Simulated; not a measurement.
# MgCdTeS: a trial structure relaxed

Where does this trial cell of MgCdTeS go when cell and atoms are let free?

Method: DFT PBE, scalar-relativistic, plane waves, PAW.

## 1. Starting point

The structure is tetragonal, space group P4/nmm (No. 129). Conventional cell: a = 4.282 Å, b = 4.282 Å, c = 9.228 Å, α = 90.00°, β = 90.00°, γ = 90.00°. Mg (site symmetry 4mm) is surrounded by 5 S at 2.88 to 3.03 Å. Around Cd (site symmetry -4m2) lie 4 Te at 2.56 Å. Te (site symmetry 4mm) is surrounded by 1 S at 1.83 Å and 4 Cd at 2.56 Å. Around S (site symmetry 4mm) lie 1 Te at 1.83 Å.

Coordinates:

```
CELL_PARAMETERS angstrom
4.28237 0.00000 0.00000
0.00000 4.28237 0.00000
0.00000 0.00000 9.22820
ATOMIC_POSITIONS crystal
Mg 0.00000 0.50000 0.83859
Mg 0.50000 0.00000 0.16141
Cd 0.00000 0.00000 0.50000
Cd 0.50000 0.50000 0.50000
Te 0.50000 0.00000 0.65133
Te 0.00000 0.50000 0.34867
S 0.00000 0.50000 0.15066
S 0.50000 0.00000 0.84933
```

Recipe of the guess: species swapped into a database cell of LuNiBC (P4/nmm, No. 129), with Mg on the Lu sites, Cd on the Ni sites, Te on the B sites and S on the C sites. Lengths come from tabulated atomic sizes and are only a guess.

## 2. A first look at the guess

The input, input.yaml:

```yaml
crystal:
  lattice:
    - [4.28237017, 0.0, 0.0]
    - [0.0, 4.28237017, 0.0]
    - [0.0, 0.0, 9.22819663]
  atoms:
    - { symbol: Mg, position: [0.0, 0.5, 0.83858597] }
    - { symbol: Mg, position: [0.5, 0.0, 0.16141403] }
    - { symbol: Cd, position: [0.0, 0.0, 0.5] }
    - { symbol: Cd, position: [0.5, 0.5, 0.5] }
    - { symbol: Te, position: [0.5, 0.0, 0.651335] }
    - { symbol: Te, position: [0.0, 0.5, 0.348665] }
    - { symbol: S, position: [0.0, 0.5, 0.150665] }
    - { symbol: S, position: [0.5, 0.0, 0.849335] }
basis:
  ecutwfc: 420
kpoints:
  mp_grid: { grid: [4, 4, 2] }
hamiltonian:
  xc: pbe
scf:
  occupations: { method: gaussian, width: 0.1 }
  lower_state_search: "off"
output:
  forces: true
  stress: true
  eigenvalues: true
```

Started as:

```console
$ dft run input.yaml --threads 1 --pin off --max-ram 2560MiB --backend cpu --events-out ev --progress --plain --runs-dir out
```

The program printed, cut to the lines that bear on the results:

```text
[...]
SCF converged after 8 iterations
Free energy (F): -36105.068038 eV
[...]
E sigma→0 (E₀):  -36105.061206 eV
Entropy (-TS):   -0.013665 eV (-1.708 meV/atom)
Fermi energy:    11.858443 eV
[...]
--- Forces (eV/Å), atoms counted from 1 ---
  atom   1  Mg     0.00000000     0.00000000    -0.02378136
  atom   2  Mg     0.00000000     0.00000000     0.02378136
  atom   3  Cd     0.00000000     0.00000000     0.00000000
  atom   4  Cd     0.00000000     0.00000000     0.00000000
  atom   5  Te     0.00000000     0.00000000   -19.33464188
  atom   6  Te     0.00000000     0.00000000    19.33464188
  atom   7  S      0.00000000     0.00000000   -24.94400654
  atom   8  S      0.00000000     0.00000000    24.94400654
[...]
--- Stress (GPa, compression-positive) ---
       27.180000       0.000000       0.000000
        0.000000      27.180000       0.000000
        0.000000       0.000000     102.056525
  P = ⅓ Tr σ = 52.1388 GPa (521.388 kbar)
--- Band table (eV; the first three rows and the last of 12) ---
[...]
```

Wall time 3.4 s (1 thread of AMD EPYC 9R45 (Zen 5), shared host); peak memory 0.53 GiB.

From the probe: pressure 52.1 GPa, largest force 24.94 eV/Å, gap on this mesh none (metal). A guess like this is first relaxed loosely on the coarse mesh.

## 3. A loose first relaxation

Edit input.yaml of step 2 so:

```diff
@@ -27 +27,6 @@
   eigenvalues: true
+relax:
+  adjacent_minimum: "off"
+  f_tol: 0.04
+  max_steps: 70
+  cell: { stress_tol: 0.4 }
```

Started as:

```console
$ dft run input.yaml --threads 1 --pin off --max-ram 2560MiB --backend cpu --events-out ev --progress --plain --runs-dir out
```

The program printed:

```text
Warning: RAYON_NUM_THREADS=1 ignored (pool sized by the plan → 1); use --threads N
Engine: dft, x86_64-unknown-linux-gnu
Pseudopotentials: kind: paw
Pseudopotential: Mg, paw, valence charge 10, recommended cutoff 420 eV (normal), Mg.paw
Pseudopotential: Cd, paw, valence charge 20, recommended cutoff 420 eV (normal), Cd.paw
Pseudopotential: Te, paw, valence charge 16, recommended cutoff 420 eV (normal), Te.paw
Pseudopotential: S, paw, valence charge 6, recommended cutoff 420 eV (normal), S.paw
Functional definition: PBE
  parameter kappa = 0.804
  parameter beta = 0.06672455060314922
  exchange = pbe_x(kappa = kappa, mu = beta*pi^2/3)
  correlation = pbe_c(beta = beta)
Crystal: 8 atoms, lattice volume = 169.233 Å³
Basis set: ecut = 420 eV, 3319 PW (Γ), exchange–correlation on 60×60×128 points (8 copies of the dense FFT grid, shifted against one another)
Bands: 63, of which v1, the nominal top of the filled ones, is band 52 counted from 1 (51 counted from 0)
Symmetry: 16 space group operations
Space group: P4/nmm (ITA 129), of the structure as read, at distance tolerance 5.5e-5 Å
k-points: 12 of 32
Non-local potential: Mg, projectors of the file, l = 0: 3, l = 1: 2, l = 2: 1
Non-local potential: Cd, projectors of the file, l = 0: 3, l = 1: 2, l = 2: 2, l = 3: 1
Non-local potential: Te, projectors of the file, l = 0: 2, l = 1: 2, l = 2: 2, l = 3: 2
Non-local potential: S, projectors of the file, l = 0: 2, l = 1: 2, l = 2: 2
PAW form: soft (Blöchl's): semilocal exchange-correlation on the pseudo side does not see the compensation charge
PAW one-centre angular grid: Mg, 110 points (default); XC on 64 Gauss nodes
PAW one-centre angular grid: Cd, 590 points (default); XC on 64 Gauss nodes
PAW one-centre angular grid: Te, 590 points (default); XC on 64 Gauss nodes
PAW one-centre angular grid: S, 110 points (default); XC on 64 Gauss nodes
Initial density: superposition of atomic densities (neutral atoms: chi_scale 0, normalization atom), corrected by the library's trained network
Initial wavefunctions: pseudopotential atomic-orbital guess
Functional: x = pbe(κ = 0.804, μ = 0.2195149727645171), c = pbe(β = 0.06672455060314922)
SCF iter   1: F=—  HF=-36105.112106 eV  |F-HF|=—  |Δ(HF+E_count)|=         —  Δρ=6.92e-3  dr2=1.86e-1  ethr=1.77e-3  ⟨swp⟩=8.1  Hψ=3268  notcnv=0  defer=3
preconditioner: auto → LDOS  [metal: Δε(μ)=0.072 eV  Ē_g=11.533 eV  σ=0.100 eV  W_gap=0.36  n_scr=54 (ndim 8)  ℏωp=20.6 eV  f_vac=0.018  D(μ)=2.22/eV (n_scr^D=8)  β→1.0]
SCF iter   2: F=—  HF=-36105.078817 eV  |F-HF|=—  |Δ(HF+E_count)|=   3.33e-2  Δρ=3.72e-3  dr2=4.44e-2  ethr=1.79e-4  ⟨swp⟩=2.8  Hψ=1275  notcnv=0  defer=58
SCF iter   3: F=—  HF=-36105.072566 eV  |F-HF|=—  |Δ(HF+E_count)|=   6.25e-3  Δρ=2.16e-3  dr2=2.29e-2  ethr=4.27e-5  ⟨swp⟩=2.2  Hψ=1205  notcnv=0  defer=58
SCF iter   4: F=—  HF=-36105.068613 eV  |F-HF|=—  |Δ(HF+E_count)|=   3.95e-3  Δρ=8.74e-4  dr2=2.87e-3  ethr=2.20e-5  ⟨swp⟩=2.0  Hψ=825  notcnv=0  defer=58
SCF iter   5: F=—  HF=-36105.067928 eV  |F-HF|=—  |Δ(HF+E_count)|=   6.84e-4  Δρ=2.13e-4  dr2=2.22e-4  ethr=2.76e-6  ⟨swp⟩=2.0  Hψ=965  notcnv=0  defer=58
SCF iter   6: F=—  HF=-36105.067890 eV  |F-HF|=—  |Δ(HF+E_count)|=   3.89e-5  Δρ=4.94e-5  dr2=5.90e-6  ethr=2.14e-7  ⟨swp⟩=2.0  Hψ=882  notcnv=0  defer=58
SCF iter   7: F=—  HF=-36105.068038 eV  |F-HF|=—  |Δ(HF+E_count)|=   1.49e-4  Δρ=8.12e-6  dr2=2.14e-7  ethr=5.67e-9  ⟨swp⟩=2.0  Hψ=1191  notcnv=0  defer=57
SCF iter   8: F=-36105.068038 eV  HF=-36105.068038 eV  |F-HF|=5.40e-9  |Δ(HF+E_count)|=   3.63e-8  Δρ=1.92e-6  dr2=4.27e-9  ethr=9.62e-11  ⟨swp⟩=12.1  Hψ=3638  notcnv=0
SCF 1 converged in 8 iterations: F = -36105.068038 eV  dr2 = 4.27e-9
relax step   1: F+E_penalty+E_count = -36105.06803832 eV  Δ(F+E_penalty+E_count) = +0.000e0 eV  max|allowed force component| = 2.494e1 eV/Å  Δτ_max = 0.0000 Å  P = +52.139 GPa  Ω = 169.233 Å³  (8 SCF iters, dr2 threshold 1.00e-7 eV, accepted)
[... from here on, the SCF cycles and remarks between the steps are left out ...]
relax step   2: F+E_penalty+E_count = -36114.50287491 eV  Δ(F+E_penalty+E_count) = -9.435e0 eV  max|allowed force component| = 5.359e0 eV/Å  Δτ_max = 0.1947 Å  P = +25.986 GPa  Ω = 180.520 Å³  energy of the carried Pulay correction = -2.717e-3 eV  (8 SCF iters, dr2 threshold 8.00e-7 eV, accepted)
relax step   3: F+E_penalty+E_count = -36118.27679313 eV  Δ(F+E_penalty+E_count) = -3.774e0 eV  max|allowed force component| = 4.169e0 eV/Å  Δτ_max = 0.1516 Å  P = +10.732 GPa  Ω = 204.232 Å³  energy of the carried Pulay correction = -7.894e-3 eV  (8 SCF iters, dr2 threshold 8.00e-7 eV, accepted)
relax step   4: F+E_penalty+E_count = -36120.09949502 eV  Δ(F+E_penalty+E_count) = -1.823e0 eV  max|allowed force component| = 2.888e0 eV/Å  Δτ_max = 0.1270 Å  P = +3.970 GPa  Ω = 216.334 Å³  energy of the carried Pulay correction = -1.029e-2 eV  (7 SCF iters, dr2 threshold 8.00e-7 eV, accepted)
relax step   5: F+E_penalty+E_count = -36121.34714539 eV  Δ(F+E_penalty+E_count) = -1.248e0 eV  max|allowed force component| = 1.241e0 eV/Å  Δτ_max = 0.1393 Å  P = +0.587 GPa  Ω = 221.689 Å³  energy of the carried Pulay correction = -1.131e-2 eV  (7 SCF iters, dr2 threshold 8.00e-7 eV, accepted)
relax step   6: F+E_penalty+E_count = -36121.99890378 eV  Δ(F+E_penalty+E_count) = -6.518e-1 eV  max|allowed force component| = 1.418e0 eV/Å  Δτ_max = 0.1172 Å  P = -1.079 GPa  Ω = 224.434 Å³  energy of the carried Pulay correction = -1.182e-2 eV  (7 SCF iters, dr2 threshold 8.00e-7 eV, accepted)
relax step   7: F+E_penalty+E_count = -36122.64635389 eV  Δ(F+E_penalty+E_count) = -6.475e-1 eV  max|allowed force component| = 1.405e0 eV/Å  Δτ_max = 0.1194 Å  P = -2.305 GPa  Ω = 223.060 Å³  energy of the carried Pulay correction = -1.156e-2 eV  (6 SCF iters, dr2 threshold 8.00e-7 eV, accepted)
relax step   8: F+E_penalty+E_count = -36123.28619754 eV  Δ(F+E_penalty+E_count) = -6.398e-1 eV  max|allowed force component| = 3.775e-1 eV/Å  Δτ_max = 0.1286 Å  P = -1.784 GPa  Ω = 214.733 Å³  energy of the carried Pulay correction = -9.985e-3 eV  (7 SCF iters, dr2 threshold 8.00e-7 eV, accepted)
relax step   9: F+E_penalty+E_count = -36123.31678747 eV  Δ(F+E_penalty+E_count) = -3.059e-2 eV  max|allowed force component| = 2.811e-1 eV/Å  Δτ_max = 0.0343 Å  P = +0.128 GPa  Ω = 208.764 Å³  energy of the carried Pulay correction = -8.810e-3 eV  (6 SCF iters, dr2 threshold 8.00e-7 eV, accepted)
relax step  10: F+E_penalty+E_count = -36123.32841477 eV  Δ(F+E_penalty+E_count) = -1.163e-2 eV  max|allowed force component| = 5.824e-2 eV/Å  Δτ_max = 0.0180 Å  P = -0.191 GPa  Ω = 209.135 Å³  energy of the carried Pulay correction = -8.884e-3 eV  (6 SCF iters, dr2 threshold 8.00e-7 eV, accepted)
relax step  11: F+E_penalty+E_count = -36123.32931481 eV  Δ(F+E_penalty+E_count) = -9.000e-4 eV  max|allowed force component| = 5.772e-3 eV/Å  Δτ_max = 0.0030 Å  P = -0.018 GPa  Ω = 208.386 Å³  energy of the carried Pulay correction = -8.735e-3 eV  (5 SCF iters, dr2 threshold 2.12e-7 eV, accepted)
relax step  12: F+E_penalty+E_count = -36123.96403859 eV  Δ(F+E_penalty+E_count) = -6.347e-1 eV  max|allowed force component| = 2.860e-2 eV/Å  Δτ_max = 0.0000 Å  P = +3.766 GPa  Ω = 208.386 Å³  stress off target by 1.01e1 GPa  SCF on the basis re-selected at this cell (its energy is not comparable with the rows above)  (7 SCF iters)
relax step  13: F+E_penalty+E_count = -36124.34936950 eV  Δ(F+E_penalty+E_count) = -3.853e-1 eV  max|allowed force component| = 2.534e-1 eV/Å  Δτ_max = 0.0998 Å  P = +2.723 GPa  Ω = 215.844 Å³  energy of the carried Pulay correction = -1.284e-3 eV  (7 SCF iters, dr2 threshold 8.00e-7 eV, accepted)
relax step  14: F+E_penalty+E_count = -36124.62028704 eV  Δ(F+E_penalty+E_count) = -2.709e-1 eV  max|allowed force component| = 1.001e-1 eV/Å  Δτ_max = 0.0351 Å  P = +1.588 GPa  Ω = 222.463 Å³  energy of the carried Pulay correction = -2.453e-3 eV  (7 SCF iters, dr2 threshold 8.00e-7 eV, accepted)
relax step  15: F+E_penalty+E_count = -36124.76413249 eV  Δ(F+E_penalty+E_count) = -1.438e-1 eV  max|allowed force component| = 8.419e-2 eV/Å  Δτ_max = 0.0296 Å  P = +0.687 GPa  Ω = 228.874 Å³  energy of the carried Pulay correction = -3.600e-3 eV  (7 SCF iters, dr2 threshold 8.00e-7 eV, accepted)
relax step  16: F+E_penalty+E_count = -36124.83300587 eV  Δ(F+E_penalty+E_count) = -6.887e-2 eV  max|allowed force component| = 5.094e-2 eV/Å  Δτ_max = 0.0434 Å  P = +0.240 GPa  Ω = 236.286 Å³  energy of the carried Pulay correction = -4.928e-3 eV  (7 SCF iters, dr2 threshold 8.00e-7 eV, accepted)
relax step  17: F+E_penalty+E_count = -36124.84327313 eV  Δ(F+E_penalty+E_count) = -1.027e-2 eV  max|allowed force component| = 1.277e-2 eV/Å  Δτ_max = 0.0375 Å  P = -0.101 GPa  Ω = 242.856 Å³  energy of the carried Pulay correction = -6.104e-3 eV  (7 SCF iters, dr2 threshold 8.00e-7 eV, accepted)
relax step  18: F+E_penalty+E_count = -36124.87620629 eV  Δ(F+E_penalty+E_count) = -3.293e-2 eV  max|allowed force component| = 1.291e-2 eV/Å  Δτ_max = 0.0000 Å  P = +0.149 GPa  Ω = 242.856 Å³  stress off target by 4.95e-1 GPa  SCF on the basis re-selected at this cell (its energy is not comparable with the rows above)  (6 SCF iters)
relax step  19: F+E_penalty+E_count = -36124.88238592 eV  Δ(F+E_penalty+E_count) = -6.180e-3 eV  max|allowed force component| = 7.286e-2 eV/Å  Δτ_max = 0.0249 Å  P = +0.182 GPa  Ω = 245.382 Å³  energy of the carried Pulay correction = -3.669e-4 eV  (6 SCF iters, dr2 threshold 6.13e-7 eV, accepted)
relax step  20: F+E_penalty+E_count = -36124.88817058 eV  Δ(F+E_penalty+E_count) = -5.785e-3 eV  max|allowed force component| = 1.355e-1 eV/Å  Δτ_max = 0.0472 Å  P = +0.138 GPa  Ω = 253.351 Å³  energy of the carried Pulay correction = -1.498e-3 eV  (7 SCF iters, dr2 threshold 3.32e-7 eV, accepted)
relax step  21: F+E_penalty+E_count = -36124.89206206 eV  Δ(F+E_penalty+E_count) = -3.891e-3 eV  max|allowed force component| = 2.370e-2 eV/Å  Δτ_max = 0.0153 Å  P = -0.021 GPa  Ω = 256.054 Å³  energy of the carried Pulay correction = -1.873e-3 eV  (6 SCF iters, dr2 threshold 8.00e-7 eV, accepted)
relax step  22: F+E_penalty+E_count = -36124.89371698 eV  Δ(F+E_penalty+E_count) = -1.655e-3 eV  max|allowed force component| = 2.356e-2 eV/Å  Δτ_max = 0.0000 Å  P = -0.025 GPa  Ω = 256.054 Å³  stress off target by 8.80e-2 GPa  SCF on the basis re-selected at this cell (its energy is not comparable with the rows above)  (6 SCF iters)
basis re-selected at this cell: Δ(F+E_penalty+E_count) = -1.655e-3 eV, ΔP = -0.005 GPa vs the last step (what re-selecting the basis moved, of the pressure what is left beyond the Pulay correction that the steps carried, after the strain that the cell walked since its last selection, with what the two solves' SCF thresholds leave and, on support functions, any second-order correction that the steps lacked; it is no measure of the basis error at this ecutwfc). The dense FFT grid was sized anew with the basis: this SCF ran on 30×30×108 points, the steps before it on 30×30×100, so part of this shift can come from that change (see relax.cell in the input reference). This SCF's stress stands 8.80e-2 GPa from its target on what of the cell is left free (relax.cell.stress_tol is 4.00e-1 GPa) and its largest allowed force component is 2.36e-2 eV/Å (relax.f_tol is 4.00e-2 eV/Å): within both
SCF converged after 6 iterations
Free energy (F): -36124.893717 eV
Harris-Foulkes:  -36124.893717 eV  (|F-HF|=2.12e-9)
Internal energy: -36124.893716 eV  (E = F + TS)
E sigma→0 (E₀):  -36124.893717 eV
Entropy (-TS):   -0.000001 eV (-0.000 meV/atom)
Fermi energy:    5.844677 eV
--- Per-component energies (eV) ---
  E_band       = -2496.033492
  E_kinetic    = 1733.584803
  E_local      = -26477.258586  (includes V_loc(G=0)·N_el)
  E_nonlocal   = -307.529380
  E_hartree    = 12681.632699
  E_xc         = -854.076582
  E_vxc        = -900.857212  (∫ρ·V_xc dr)
  E_paw        = -19276.767347  (= ΣΔE_a)
  E_vpaw       = -1907.237128  (= ΣTr[D̂ρ^β])
  E_aug_tail   = -0.000293  (compensation charges beyond the density's cutoff)
  E_ewald      = -3624.479032
  E_smearing   = -0.000001  (= −TS)
  E_closure    = -0.000000  (closes the sum)
  Σ components = -36124.893717   (vs F -36124.893717, Δ=0.00e0)
--- Forces (eV/Å), atoms counted from 1 ---
  atom   1  Mg    -0.00000000     0.00000000     0.00330561
  atom   2  Mg     0.00000000     0.00000000    -0.00330561
  atom   3  Cd     0.00000000     0.00000000     0.00000000
  atom   4  Cd     0.00000000     0.00000000     0.00000000
  atom   5  Te    -0.00000000     0.00000000     0.02355993
  atom   6  Te    -0.00000000     0.00000000    -0.02355993
  atom   7  S     -0.00000000     0.00000000     0.00025998
  atom   8  S     -0.00000000     0.00000000    -0.00025998
  max |Σ_I F_I| component: 2.42e-27 eV/Å
--- Stress (GPa, compression-positive) ---
       -0.082230       0.000000       0.000000
        0.000000      -0.082230       0.000000
        0.000000       0.000000       0.088033
  P = ⅓ Tr σ = -0.0255 GPa (-0.255 kbar)
--- Band table (eV; the first three rows and the last of 12) ---
  k-point 0: bands = ["-97.4813", "-97.4752", "-71.1289", "-71.1286", "-58.5886", "-58.5886", "-58.5431", "-58.5431", "-58.4947", "-58.4866", "-37.8816", "-37.8801", "-37.8801", "-37.8794", "-37.8781", "-37.8781", "-30.9507", "-30.9506", "-30.9220", "-30.9220", "-30.9219", "-30.9219", "-30.8251", "-30.8248", "-30.8177", "-30.8177", "-6.8170", "-6.3058", "-6.1885", "-5.8969", "-4.4538", "-4.0398", "-3.9055", "-3.8104", "-3.8104", "-3.1409", "-3.1409", "-3.0503", "-2.8982", "-2.4387", "0.2415", "2.1099", "3.0055", "3.3271", "3.3271", "3.7851", "3.9781", "3.9781", "4.1721", "4.1721", "5.4712", "5.4712", "6.1410", "7.2257", "7.2749", "8.1068", "8.5461", "9.5160", "9.6183", "9.6183", "9.9752", "10.3565", "11.3387"]
[... 3 lines left out ...]
--- Relaxed structure (19 steps of the walk, 19 accepted, 3 SCFs on fresh bases) ---
  F+E_penalty+E_count = -36124.89371698 eV   max|allowed force component| = 2.356e-2 eV/Å   (the final SCF, on the basis selected at the relaxed cell)
  cell:  # Å, volume = 256.0538 Å³
    - [4.109520814873393, -3.5412769130303274e-33, 0.0]
    - [-5.8524260562711735e-33, 4.109520814873393, 0.0]
    - [0.0, 0.0, 15.161735104310306]
  atoms:
    - { symbol: Mg, position: [3.6551914370236685e-35, 0.5, 0.9302761647243237] }
    - { symbol: Mg, position: [0.5, 1.7311789272641166e-35, 0.06972383527567626] }
    - { symbol: Cd, position: [-4.99692887650787e-35, 1.43252705857369e-35, 0.5] }
    - { symbol: Cd, position: [0.5, 0.5, 0.5] }
    - { symbol: Te, position: [0.5, -2.739815224601421e-35, 0.6324203484198577] }
    - { symbol: Te, position: [1.5470605992088845e-35, 0.5, 0.3675796515801424] }
    - { symbol: S, position: [-1.894023799599223e-35, 0.5, 0.09023142910322948] }
    - { symbol: S, position: [0.5, 4.388508042911932e-36, 0.9097685708967707] }
```

Run time: 93 s. Hardware: 1 thread of AMD EPYC 9R45 (Zen 5), shared host; peak memory 0.64 GiB.

Relaxation path:

| step | energy from step 1 (eV/cell) | largest force component (eV/Å) | pressure (GPa) | volume (Å³) |
| --- | --- | --- | --- | --- |
| 1 | 0.0000 | 24.9440 | 52.14 | 169.23 |
| 2 | -9.4348 | 5.3586 | 25.99 | 180.52 |
| 3 | -13.2088 | 4.1694 | 10.73 | 204.23 |
| 4 | -15.0315 | 2.8881 | 3.97 | 216.33 |
| 5 | -16.2791 | 1.2406 | 0.59 | 221.69 |
| 6 | -16.9309 | 1.4177 | -1.08 | 224.43 |
| 7 | -17.5783 | 1.4048 | -2.31 | 223.06 |
| 8 | -18.2182 | 0.3775 | -1.78 | 214.73 |
| 9 | -18.2487 | 0.2811 | 0.13 | 208.76 |
| 10 | -18.2604 | 0.0582 | -0.19 | 209.14 |
| 11 | -18.2613 | 0.0058 | -0.02 | 208.39 |
| 12 | -18.8960 | 0.0286 | 3.77 | 208.39 |
| 13 | -19.2813 | 0.2534 | 2.72 | 215.84 |
| 14 | -19.5522 | 0.1001 | 1.59 | 222.46 |
| 15 | -19.6961 | 0.0842 | 0.69 | 228.87 |
| 16 | -19.7650 | 0.0509 | 0.24 | 236.29 |
| 17 | -19.7752 | 0.0128 | -0.10 | 242.86 |
| 18 | -19.8082 | 0.0129 | 0.15 | 242.86 |
| 19 | -19.8143 | 0.0729 | 0.18 | 245.38 |
| 20 | -19.8201 | 0.1355 | 0.14 | 253.35 |
| 21 | -19.8240 | 0.0237 | -0.02 | 256.05 |
| 22 | -19.8257 | 0.0236 | -0.03 | 256.05 |

Step 1 is the start. Steps 12, 18, 22 each repeat the geometry before them on a plane-wave basis chosen anew, so the energy can jump there without any move.

|  | before | after | change |
| --- | --- | --- | --- |
| a (Å) | 4.282 | 4.110 | -4.0 % |
| b (Å) | 4.282 | 4.110 | -4.0 % |
| c (Å) | 9.228 | 15.162 | +64.3 % |
| volume (Å³/atom) | 21.15 | 32.01 | +51.3 % |
| shortest distance (Å) | 1.827 | 2.425 | +32.7 % |
| space group (0.01 Å) | P4/nmm | P4/nmm | same |

Forces and stress were held to the start's 16 operations: a distortion of lower symmetry was not tested.

(Continued in part 2 of 2.)
